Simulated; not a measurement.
# CHN (hydrogen cyanide), step by step

Wanted: a single-point energy (singlet CHN, SVWN5/x2c-SVPall), then a single-point energy (doublet H, USVWN5/x2c-SVPall), then a single-point energy (doublet H, USVWN5/x2c-SVPall), then the energy (doublet CN, USVWN5/x2c-SVPall), then the energy (doublet CN, USVWN5/x2c-SVPall) of CHN and its partners. 

Program for the calculation: unnamed code.

## 1. Starting point

The species is CHN (3 atoms), typed as a singlet with charge 0. As SMILES, `C#N`. The coordinates come from a PBE0-D4/def2-TZVP relaxation.

Bond lengths: C1–N2 1.146 Å, C1–H3 1.069 Å. Angles: N2–C1–H3 180.0°.

## 2. A single-point energy at SVWN5/x2c-SVPall (sfX2C) (run 1)

Input file in.yaml:

```yaml
crystal:
  periodic: [false, false, false]
  atoms:
    - {symbol: C, position_ang: [-0.005600, -0.024400, -0.005600]}
    - {symbol: N, position_ang: [0.252000, 1.061000, 0.255200]}
    - {symbol: H, position_ang: [-0.246400, -1.036600, -0.249500]}
basis:
  gaussian:
    orbitals: x2c-SVPall.json
total_charge: 0
hamiltonian:
  xc: {name: SVWN5}
```

The basis set x2c-SVPall is read from a file made from the Basis Set Exchange's data (not shown).

Launch:

```console
$ dft run in.yaml --threads 1 --pin off --max-ram 2610MiB --events-out events.jsonl --progress --plain --runs-dir runs
```

The program printed:

```text
Warning: RAYON_NUM_THREADS=1 ignored (pool sized by the plan → 1); use --threads N
Functional definition: SVWN5
  name "SVWN5"
  exchange = slater_x
  correlation = vwn5_c
386 factors; their error is unknown
mean field evaluation 1: about -2515.8478 eV, gradient 3.8e1 eV
mean field evaluation 2: about -2505.2609 eV, gradient 7.6e1 eV
mean field evaluation 4: about -2519.3232 eV, gradient 2.3e0 eV
mean field evaluation 8: about -2519.3193 eV, gradient 1.8e-2 eV
mean field -2519.31930025 eV, -92.5832766281 hartree, gradient 2.3e-5 eV, S^2 0.000000; 0 other end points of the search recorded, 0 dependent functions left out
reference -2519.31931624 eV, -92.5832772159 hartree; 7, 7 occupied and 26, 26 virtual orbitals, 386 factors
Total energy: -2519.31931624 eV, -92.5832772159 hartree
Relativity: scalar
```

Wall time 0.2 s (1 thread of Arm Neoverse V1, shared host).

## 3. The H atom: a single-point energy at USVWN5/x2c-SVPall (sfX2C) (run 2)

Input file input.yaml:

```yaml
crystal:
  periodic: [false, false, false]
  atoms:
    - {symbol: H, position_ang: [-0.246400, -1.036600, -0.249500]}
basis:
  gaussian: {orbitals: x2c-SVPall.json}
magnetization: {spin_polarized: true, initial_magnetization: 1}
hamiltonian: {xc: {name: SVWN5}}
```

The basis set x2c-SVPall is read from a file made from the Basis Set Exchange's data (not shown).

Run the same way, it converges to -0.47747 Eh (log not shown).

## 4. H among ghost functions: a single-point energy at USVWN5/x2c-SVPall (sfX2C, with ghost functions) (run 3)

Input file molecule.yaml:

```yaml
crystal:
  periodic: [false, false, false]
  atoms:
    - {symbol: H, position_ang: [-0.246400, -1.036600, -0.249500]}
basis:
  gaussian:
    orbitals: x2c-SVPall.json
    ghost_atoms: [{symbol: C, position_ang: [-0.005600, -0.024400, -0.005600]}, {symbol: N, position_ang: [0.252000, 1.061000, 0.255200]}]
magnetization:
  spin_polarized: true
  initial_magnetization: 1
hamiltonian:
  xc: {name: SVWN5}
```

The basis set x2c-SVPall is read from a file made from the Basis Set Exchange's data (not shown).

Run the same way, it converges to -0.47768 Eh (log not shown).

## 5. CN: the energy at USVWN5/x2c-SVPall (sfX2C) (run 4)

Input file molecule.yaml:

```yaml
basis:
  gaussian:
    orbitals: x2c-SVPall.json
crystal:
  periodic: [false, false, false]
  atoms:
    - {symbol: C, position_ang: [-0.005600, -0.024400, -0.005600]}
    - {symbol: "N", position_ang: [0.252000, 1.061000, 0.255200]}
magnetization:
  spin_polarized: true
  initial_magnetization: 1
hamiltonian:
  xc: {name: SVWN5}
```

The basis set x2c-SVPall is read from a file made from the Basis Set Exchange's data (not shown).

Launch:

```console
$ dft run molecule.yaml --threads 1 --pin off --max-ram 2610MiB --events-out events.jsonl --progress --plain --runs-dir runs
```

The program printed:

```text
Warning: RAYON_NUM_THREADS=1 ignored (pool sized by the plan → 1); use --threads N
Functional definition: SVWN5
  name "SVWN5"
  exchange = slater_x
  correlation = vwn5_c
328 factors; their error is unknown
mean field evaluation 1: about -2495.6929 eV, gradient 3.2e1 eV
mean field evaluation 2: about -2452.6643 eV, gradient 9.2e1 eV
mean field evaluation 4: about -2500.1566 eV, gradient 2.8e0 eV
mean field evaluation 8: about -2500.1750 eV, gradient 9.3e-3 eV
mean field evaluation 16: about -2500.1750 eV, gradient 4.4e-7 eV
mean field -2500.17497285 eV, -91.8797355728 hartree, gradient 4.4e-7 eV, S^2 0.754260; 3 other end points of the search recorded, 0 dependent functions left out
reference -2500.17498661 eV, -91.8797360785 hartree; 7, 6 occupied and 21, 22 virtual orbitals, 328 factors
Total energy: -2500.17498661 eV, -91.8797360785 hartree
Relativity: scalar
```

It took 0.38 s on 1 thread of Arm Neoverse V1, shared host.

## 6. CN among ghost functions: the energy at USVWN5/x2c-SVPall (sfX2C, with ghost functions) (run 5)

Input file job.yaml:

```yaml
crystal:
  periodic: [false, false, false]
  atoms:
    - {symbol: C, position_ang: [-0.005600, -0.024400, -0.005600]}
    - {symbol: N, position_ang: [0.252000, 1.061000, 0.255200]}
basis:
  gaussian:
    orbitals: x2c-SVPall.json
    ghost_atoms: [{symbol: H, position_ang: [-0.246400, -1.036600, -0.249500]}]
total_charge: 0
magnetization:
  spin_polarized: true
  initial_magnetization: 1
hamiltonian:
  xc: {name: SVWN5}
```

The basis set x2c-SVPall is read from a file made from the Basis Set Exchange's data (not shown).

Launch:

```console
$ dft run job.yaml --threads 1 --pin off --max-ram 2610MiB --events-out events.jsonl --progress --plain --runs-dir runs
```

The program printed:

```text
Warning: RAYON_NUM_THREADS=1 ignored (pool sized by the plan → 1); use --threads N
Functional definition: SVWN5
  name "SVWN5"
  exchange = slater_x
  correlation = vwn5_c
369 factors; their error is unknown
mean field evaluation 1: about -2495.7332 eV, gradient 3.2e1 eV
mean field evaluation 2: about -2452.4701 eV, gradient 9.2e1 eV
mean field evaluation 4: about -2500.2012 eV, gradient 2.7e0 eV
mean field evaluation 8: about -2500.2188 eV, gradient 9.9e-3 eV
mean field evaluation 16: about -2497.5193 eV, gradient 1.2e1 eV
mean field -2500.21879620 eV, -91.8813460511 hartree, gradient 3.3e-5 eV, S^2 0.754362; 3 other end points of the search recorded, 0 dependent functions left out
reference -2500.21881043 eV, -91.8813465741 hartree; 7, 6 occupied and 26, 27 virtual orbitals, 369 factors
Total energy: -2500.21881043 eV, -91.8813465741 hartree
Relativity: scalar
```

It took 0.48 s on 1 thread of Arm Neoverse V1, shared host.

## 7. Summary of results

```
                                                                               quantity         value
                                                  run 1, SVWN5/x2c-SVPall: total energy  -92.58328 Eh
                                                                   H atom: total energy   -0.47747 Eh
                                                                           H atom: ⟨S²⟩         0.750
                                                  H among ghost functions: total energy   -0.47768 Eh
                                                          H among ghost functions: ⟨S²⟩         0.750
                                                                       CN: total energy  -91.87974 Eh
                                                                               CN: ⟨S²⟩         0.754
                                                 CN among ghost functions: total energy  -91.88135 Eh
                                                         CN among ghost functions: ⟨S²⟩         0.754
              interaction energy of the rigid parts H and CN (parts in their own basis)     -6.152 eV
interaction energy of the rigid parts H and CN (parts in the whole basis, counterpoise)     -6.102 eV
```

**Reading.** The interaction energy of the rigid parts H and CN (parts in their own basis) is −6.15 eV (−142 kcal/mol): the parts attract. The interaction energy of the rigid parts H and CN (parts in the whole basis, counterpoise) is −6.10 eV (−589 kJ/mol): the parts attract. The basis-set superposition error is 4.8 kJ/mol.
